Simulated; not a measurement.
# AlSnSiH7 (SMILES [SiH3][AlH][SnH3]): PBE/def2-SVP (core potential)

What is the energy change on altering one bond length of AlSnSiH7 at PBE/def2-SVP (core potential)? 

Program for the calculation: unnamed code.

44 further runs of the same task are left out: 44 set aside as unsound or not needed.

### Step 1. Starting point

The species is AlSnSiH7 (10 atoms), meant as a singlet with charge 0. SMILES: `[SiH3][AlH][SnH3]`. Geometry: relaxed at PBE0-D4/def2-TZVP.

Bond lengths: Si1–Al2 2.456 Å, Al2–Sn3 2.662 Å, Si1–H4 1.492 Å, Si1–H5 1.489 Å, Si1–H6 1.492 Å, Al2–H7 1.590 Å, Sn3–H8 1.713 Å, Sn3–H9 1.712 Å, Sn3–H10 1.713 Å. Some angles: Si1–Al2–Sn3 119.8°, Si1–Al2–H7 121.6°, Sn3–Al2–H7 118.6°, Al2–Si1–H4 109.8°, Al2–Si1–H5 114.3°, Al2–Si1–H6 109.8°, Al2–Sn3–H8 112.0°, Al2–Sn3–H9 113.4°, Al2–Sn3–H10 111.9°, H4–Si1–H5 107.9°.

### Step 2. The energy at PBE/def2-SVP (core potential)

The input, run.yaml:

```yaml
crystal:
  periodic: [false, false, false]
  atoms:
    - {symbol: Si, position_ang: [-1.727600, 1.016900, -0.987400]}
    - {symbol: Al, position_ang: [0.630900, 0.366100, -0.771800]}
    - {symbol: Sn, position_ang: [1.403800, -1.143700, 1.279600]}
    - {symbol: H, position_ang: [-2.584500, -0.202700, -1.056000]}
    - {symbol: H, position_ang: [-2.025800, 1.852500, -2.183800]}
    - {symbol: H, position_ang: [-2.154500, 1.780100, 0.221500]}
    - {symbol: H, position_ang: [1.723200, 0.824500, -1.833100]}
    - {symbol: H, position_ang: [2.608000, -0.374300, 2.224600]}
    - {symbol: H, position_ang: [0.128400, -1.541500, 2.349800]}
    - {symbol: H, position_ang: [2.081400, -2.629000, 0.759800]}
basis:
  gaussian: {orbitals: def2-SVP}
hamiltonian: {xc: {name: PBE}}
accuracy: high
output: {orbitals: {seedname: orbitals}}
```

Run with:

```bash
$ dft run run.yaml --threads 1 --pin off --max-ram 3480MiB --events-out events.jsonl --progress --plain --runs-dir runs
```

Log:

```text
Warning: RAYON_NUM_THREADS=1 ignored (pool sized by the plan → 1); use --threads N
Functional definition: PBE
  name "PBE"
  parameter kappa = 0.804
  parameter beta = 0.06672455060314922
  exchange = pbe_x(kappa = kappa, mu = beta*pi^2/3)
  correlation = pbe_c(beta = beta)
2236 factors; integrals over basis functions are off by at most 3.6e-8 eV
mean field evaluation 1: about -20404.0747 eV, gradient 2.0e1 eV
mean field evaluation 2: about -20404.4604 eV, gradient 1.7e1 eV
mean field evaluation 4: about -20405.8477 eV, gradient 5.0e-1 eV
mean field evaluation 8: about -20405.8359 eV, gradient 5.4e-2 eV
mean field evaluation 16: about -20405.8359 eV, gradient 5.1e-6 eV
mean field -20405.83594222 eV, -749.9006393042 hartree, gradient 4.0e-8 eV, S^2 0.000000; 0 other end points of the search recorded, 0 dependent functions left out
reference -20405.83594701 eV, -749.9006394802 hartree; 28, 28 occupied and 69, 69 virtual orbitals, 2236 factors
Total energy: -20405.83594701 eV, -749.9006394802 hartree
```

It took 9.9 s on 1 thread of Intel Xeon Platinum 8259CL at 2.50GHz (Skylake/Cascade Lake), shared host; peak memory 0.29 GiB.

### Step 3. The distorted shape at the same level

The input, job.yaml:

```yaml
crystal:
  periodic: [false, false, false]
  atoms:
    - {symbol: Si, position_ang: [-2.269693, 2.205168, -0.571550]}
    - {symbol: Al, position_ang: [0.088807, 1.554368, -0.355950]}
    - {symbol: Sn, position_ang: [0.861707, 0.044568, 1.695450]}
    - {symbol: H, position_ang: [-3.126593, 0.985568, -0.640150]}
    - {symbol: H, position_ang: [-2.567893, 3.040768, -1.767950]}
    - {symbol: H, position_ang: [-2.696593, 2.968368, 0.637350]}
    - {symbol: H, position_ang: [1.181107, 2.012768, -1.417250]}
    - {symbol: H, position_ang: [2.065907, 0.813968, 2.640450]}
    - {symbol: H, position_ang: [-0.413693, -0.353232, 2.765650]}
    - {symbol: H, position_ang: [2.081400, -2.629000, 0.759800]}
basis:
  gaussian: {orbitals: def2-SVP}
hamiltonian: {xc: {name: PBE}}
accuracy: high
output: {orbitals: {seedname: orbitals}}
```

Run with:

```bash
$ dft run job.yaml --threads 1 --pin off --max-ram 3480MiB --events-out events.jsonl --progress --plain --runs-dir runs
```

Log, cut to the lines that bear on the results:

```text
Warning: RAYON_NUM_THREADS=1 ignored (pool sized by the plan → 1); use --threads N
[... 6 set-up lines as earlier in the session ...]
2198 factors; integrals over basis functions are off by at most 9.3e-9 eV
mean field evaluation 1: about -20400.6920 eV, gradient 2.2e1 eV
mean field evaluation 2: about -20391.9820 eV, gradient 3.3e1 eV
mean field evaluation 4: about -20402.9867 eV, gradient 5.8e0 eV
mean field evaluation 8: about -20403.2196 eV, gradient 1.7e0 eV
mean field evaluation 16: about -20403.2289 eV, gradient 1.0e-3 eV
mean field -20403.22888459 eV, -749.8048317035 hartree, gradient 5.0e-8 eV, S^2 0.000000; 0 other end points of the search recorded, 0 dependent functions left out
reference -20403.22888953 eV, -749.8048318849 hartree; 28, 28 occupied and 69, 69 virtual orbitals, 2198 factors
Total energy: -20403.22888953 eV, -749.8048318849 hartree
```

Wall time 9.3 s (1 thread of Intel Xeon Platinum 8259CL at 2.50GHz (Skylake/Cascade Lake), shared host); peak memory 0.28 GiB.

### Step 4. What came out

Level: PBE/def2-SVP (core potential).

| quantity | value |
| --- | --- |
| first shape: total energy | -749.90064 Eh |
| first shape: HOMO energy | -6.20 eV |
| first shape: LUMO energy | -3.20 eV |
| first shape: HOMO–LUMO gap | 3.00 eV |
| distorted shape: total energy | -749.80483 Eh |
| distorted shape: HOMO energy | -5.68 eV |
| distorted shape: LUMO energy | -4.07 eV |
| distorted shape: HOMO–LUMO gap | 1.61 eV |
| energy change with the Sn3–H10 bond stretched from 1.713 to 3.084 Å | 2.607 eV |

In words: One bond (distorted shape) is far stretched, which a spin-restricted single reference describes badly; a broken-symmetry solution may lie lower. With the Sn3–H10 bond stretched from 1.713 to 3.084 Å the energy rises by 2.61 eV (60 kcal/mol). The first shape isn't relaxed at this level, so the change isn't measured from a minimum. A restricted reference can't describe the breaking bond well at this length.
